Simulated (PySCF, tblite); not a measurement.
**C6H12O2Si: geometry, infrared bands and NMR shifts**

Wanted: the infrared bands and NMR shifts of C6H12O2Si (`CCO[C@@H]1C=C[Si@H](O)C1`), by calculation.

Programs: tblite 0.8.0 and PySCF 2.14.0, with density-fitted response routines of our own. Each step states its level of theory. These are calculated values for one molecule in the gas phase, unless marked as measured. Atoms are numbered from 0 throughout.

### 1 The starting structure

21 atoms, charge 0, multiplicity 1; geometry from: force field or distance geometry start.

Bonds of the start (Å): C0–C1 1.51, C1–O2 1.38, O2–C3 1.40, C3–C4 1.45, C4–C5 1.32, C5–Si6 1.87, Si6–O7 1.70, Si6–C8 1.89, C8–C3 1.49, C0–H9 1.10, C0–H10 1.11, C0–H11 1.11, C1–H12 1.12, C1–H13 1.12, C3–H14 1.12, C4–H15 1.12, C5–H16 1.07, Si6–H17 1.46, O7–H18 1.00, C8–H19 1.10, C8–H20 1.11.

### 2 Optimising the geometry with GFN2-xTB

What the job is given:

```
{"job": {"kind": "relax", "xc": "GFN2-xTB", "basis": "xTB"}, "charge": 0, "multiplicity": 1}
C     -3.376700     0.515600    -0.312700
C     -2.115300    -0.227700     0.067800
O     -1.022400     0.597000    -0.114600
C      0.120500    -0.120300     0.243300
C      0.756600     0.524100     1.379500
C      2.062400     0.390800     1.476700
Si     2.629000    -0.662200     0.032800
O      3.953900     0.046200    -0.758000
C      1.019100    -0.356400    -0.916600
H     -4.227700    -0.180500    -0.319700
H     -3.564500     1.252000     0.497500
H     -3.259800     1.035400    -1.283800
H     -2.206500    -0.642900     1.107500
H     -1.987500    -1.098800    -0.619300
H     -0.285700    -1.110300     0.570100
H      0.194500     1.124600     2.141000
H      2.746300     0.775300     2.208700
H      2.788800    -2.059400     0.411800
H      3.892200     1.041000    -0.640200
H      1.119000     0.487700    -1.615700
H      0.754900    -1.314100    -1.402000
```

Started as:

```bash
$ OMP_NUM_THREADS=1 python probes_run.py task.json out
```

This one command runs all jobs of the session in turn.

**Question.** This job is followed by: GFN2-xTB harmonic vibrations, gas phase; GIAO PBE0/pcSseg-1 NMR shielding, non-relativistic, gas phase. Predict these results of the whole session: strongest single infrared mode (GFN2-xTB); zero-point energy (GFN2-xTB); 13C shifts against TMS (PBE0/pcSseg-1); 1H shifts against TMS (PBE0/pcSseg-1, means over atoms taken as alike); 17O shifts against H2O (PBE0/pcSseg-1); 29Si shifts against TMS (PBE0/pcSseg-1); surface potential, least and greatest.

**Answer**, as computed:

```
                                                              quantity                                                           value
                             strongest single infrared mode (GFN2-xTB)                                           2315 cm⁻¹, 300 km/mol
                                          zero-point energy (GFN2-xTB)                                                  105.3 kcal/mol
                                13C shifts against TMS (PBE0/pcSseg-1)                        169.7, 136.3, 85.6, 68.2, 24.3, 18.2 ppm
1H shifts against TMS (PBE0/pcSseg-1, means over atoms taken as alike)  7.40, 6.18, 5.25, 4.19, 3.88, 3.32, 1.74, 1.60, 1.28, 0.51 ppm
                                17O shifts against H2O (PBE0/pcSseg-1)                                                  89.6, 42.8 ppm
                               29Si shifts against TMS (PBE0/pcSseg-1)                                                         4.6 ppm
                                 surface potential, least and greatest                                              -1.42 V and 1.99 V
```

In words: The optimisation took 161 steps and gained 0.938 eV; among the close pairs (by a distance rule), Si6–O7 changed most, from 1.698 to 1.629 Å. All 57 modes are real, so the xTB geometry is a minimum. The strongest single mode, at 2315 cm⁻¹, moves mainly H17. Unscaled tight-binding wavenumbers are off by several per cent, some by more. Its intensities can rank the bands wrongly. At PBE0/pcSseg-1: The widest tensor belongs to C4: span 240 ppm, with a paramagnetic part of -239 ppm. At PBE0/pcSseg-1, counted by nearest atom on the grid, the HOMO lies on O2 51 %; C8 9 %, the LUMO on C4, C5 about 28 % each; H15, H16 about 7 % each.

Wall-clock with 21 atoms in the input: PBE0/pcSseg-1 NMR shielding in PySCF, 1.7 min, on one thread of Arm Neoverse N1. The hosts were shared with other jobs, which can slow a run.
